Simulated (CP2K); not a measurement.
**CH3FOSi (SMILES O=C[SiH2]F), run twice**

Wanted: a single-point energy of CH3FOSi, GFN2-xTB.

The calculation is run with CP2K 2026.2.

3 further runs of the same task are left out: 1 that didn't finish, 2 set aside as unsound or not needed.

**1. The molecule**

The species is CH3FOSi (7 atoms), meant as a singlet with charge 0. As SMILES, `O=C[SiH2]F`. Geometry: relaxed at GFN2-xTB. This is one conformer, not always the lowest.

Bond lengths: O1–C2 1.204 Å, C2–Si3 1.918 Å, Si3–F4 1.612 Å, C2–H5 1.114 Å, Si3–H6 1.451 Å, Si3–H7 1.451 Å. Angles: O1–C2–Si3 124.9°, C2–Si3–F4 103.3°, O1–C2–H5 119.0°, Si3–C2–H5 116.2°, C2–Si3–H6 111.6°, C2–Si3–H7 111.7°, F4–Si3–H6 106.4°, F4–Si3–H7 106.5°, H6–Si3–H7 116.2°.

**2. Try one**

Input file mol.inp:

```
&GLOBAL
  PROJECT mol
  RUN_TYPE ENERGY
  PRINT_LEVEL MEDIUM
&END

&FORCE_EVAL
  METHOD Quickstep
  &DFT
    CHARGE -2
    &QS
      METHOD XTB
      EPS_DEFAULT 1.0E-10
      &XTB
        GFN_TYPE TBLITE
        &TBLITE
          METHOD GFN2
        &END
        CHECK_ATOMIC_CHARGES F
      &END
    &END
    &POISSON
      PERIODIC NONE
      POISSON_SOLVER ANALYTIC
    &END
    &SCF
      SCF_GUESS ATOMIC
      EPS_SCF 1.0E-07
      MAX_SCF 83
      ADDED_MOS 2
      &DIAGONALIZATION
        ALGORITHM STANDARD
      &END
      &MIXING
        METHOD DIRECT_P_MIXING
        ALPHA 0.4
      &END
    &END
    # extra output
    &PRINT
      &MOMENTS
        PERIODIC F
        REFERENCE COM
        MAX_MOMENT 1
      &END
      &MO ON
        ENERGIES T
        OCCUPATION_NUMBERS T
        NDIGITS 6
        &EACH
          QS_SCF 0
        &END
        ADD_LAST NUMERIC
      &END
      &HIRSHFELD OFF
      &END
    &END
  &END
  &SUBSYS
    # vacuum box
    &CELL
      ABC 14.3 15.3 14.4
      PERIODIC NONE
    &END
    &COORD
      O      0.598050    -1.848110     0.813710
      C      0.182340    -1.119540    -0.050300
      Si    -0.090980     0.768670     0.145740
      F     -0.611650     1.221070    -1.310700
      H     -0.068220    -1.551510    -1.045970
      H     -1.168040     1.058750     1.074230
      H      1.158500     1.470690     0.373290
    &END
    &TOPOLOGY
      &CENTER_COORDINATES
      &END
    &END
  &END
&END
```

Command:

```console
$ OMP_NUM_THREADS=1 cp2k.psmp -i mol.inp > mol.out 2>&1
```

Standard output:

```text
CP2K| version string:                                       CP2K version 2026.2
[...]
 GLOBAL| Method name                                                        CP2K
[...]
 GLOBAL| Run type                                                         ENERGY
[...]
                             - Atoms:                                          7
[...]
                             - Spherical basis functions:                     24
[...]
 Number of electrons:                                                         26
[...]
  *** SCF run converged in    30 steps ***
[...]
  Fermi energy:                                                 0.27084133644689
[...]
 TB_DIPOLE| Moment [Debye]         -1.26417407       3.95989175      -1.77891259
 TB_DIPOLE| Derivative [a.u.]       0.00000000       0.00000000       0.00000000
[...]
 ENERGY| Total FORCE_EVAL ( QS ) energy [hartree]            -14.259845073536786
[...]
```

It took 1.1 s on 1 thread of Intel Xeon Platinum 8259CL at 2.50GHz (Skylake/Cascade Lake), shared host; peak memory 0.19 GiB.

**3. Reading the log**

The run finished; that doesn't make the result usable.

The fault: the charge typed isn't that of the species meant. To mend it: charge 0 in place of -2.

**4. Second attempt**

Input file run.inp:

```
&GLOBAL
  PROJECT run
  RUN_TYPE ENERGY
  PRINT_LEVEL MEDIUM
&END GLOBAL
&FORCE_EVAL
  METHOD QS
  &DFT
    # Quickstep
    &QS
      METHOD XTB
      EPS_DEFAULT 1.0E-10
      &XTB
        GFN_TYPE TBLITE
        &TBLITE
          METHOD GFN2
        &END TBLITE
        CHECK_ATOMIC_CHARGES F
      &END XTB
    &END QS
    # isolated system
    &POISSON
      PERIODIC NONE
      POISSON_SOLVER ANALYTIC
    &END POISSON
    &SCF
      SCF_GUESS ATOMIC
      EPS_SCF 1.0E-07
      MAX_SCF 150
      ADDED_MOS 2
      MAX_DIIS 2
      &DIAGONALIZATION
        ALGORITHM STANDARD
      &END DIAGONALIZATION
      &MIXING
        METHOD DIRECT_P_MIXING
        ALPHA 0.4
      &END MIXING
    &END SCF
    # extra output
    &PRINT
      &MOMENTS
        PERIODIC F
        REFERENCE COM
        MAX_MOMENT 1
      &END MOMENTS
      &MO ON
        ENERGIES T
        OCCUPATION_NUMBERS T
        NDIGITS 6
        &EACH
          QS_SCF 0
        &END EACH
        ADD_LAST NUMERIC
      &END MO
      &HIRSHFELD OFF
      &END HIRSHFELD
    &END PRINT
  &END DFT
  &SUBSYS
    # vacuum box
    &CELL
      ABC 14.3 15.3 14.4
      PERIODIC NONE
    &END CELL
    &COORD
      O      0.598050    -1.848110     0.813710
      C      0.182340    -1.119540    -0.050300
      Si    -0.090980     0.768670     0.145740
      F     -0.611650     1.221070    -1.310700
      H     -0.068220    -1.551510    -1.045970
      H     -1.168040     1.058750     1.074230
      H      1.158500     1.470690     0.373290
    &END COORD
    &TOPOLOGY
      &CENTER_COORDINATES
      &END CENTER_COORDINATES
    &END TOPOLOGY
  &END SUBSYS
&END FORCE_EVAL
```

Command:

```console
$ OMP_NUM_THREADS=1 cp2k.psmp -i run.inp -o run.out
```

Standard output:

```text
CP2K| version string:                                       CP2K version 2026.2
[...]
 GLOBAL| Method name                                                        CP2K
[...]
 GLOBAL| Run type                                                         ENERGY
[...]
                             - Atoms:                                          7
[...]
                             - Spherical basis functions:                     24
[...]
 Number of electrons:                                                         24
[...]
  *** SCF run converged in    21 steps ***
[...]
  Fermi energy:                                                -0.33458391442675
[...]
 TB_DIPOLE| Moment [Debye]         -0.27318879       1.95837119       0.36603400
 TB_DIPOLE| Derivative [a.u.]       0.00000000       0.00000000       0.00000000
[...]
 ENERGY| Total FORCE_EVAL ( QS ) energy [hartree]            -14.216438447133694
[...]
```

Wall time 1.4 s (1 thread of Intel Xeon Platinum 8259CL at 2.50GHz (Skylake/Cascade Lake), shared host); peak memory 0.19 GiB.

**5. What came out**

Level: GFN2-xTB.

| quantity | value |
| --- | --- |
| total energy | -14.21644 Eh |
| dipole moment (from atomic charges alone) | 2.01 D |
| HOMO energy | -10.63 eV |
| LUMO energy | -8.21 eV |
| HOMO–LUMO gap | 2.43 eV |

The dipole comes from point charges on the atoms alone, without atomic dipoles, so it is partial.
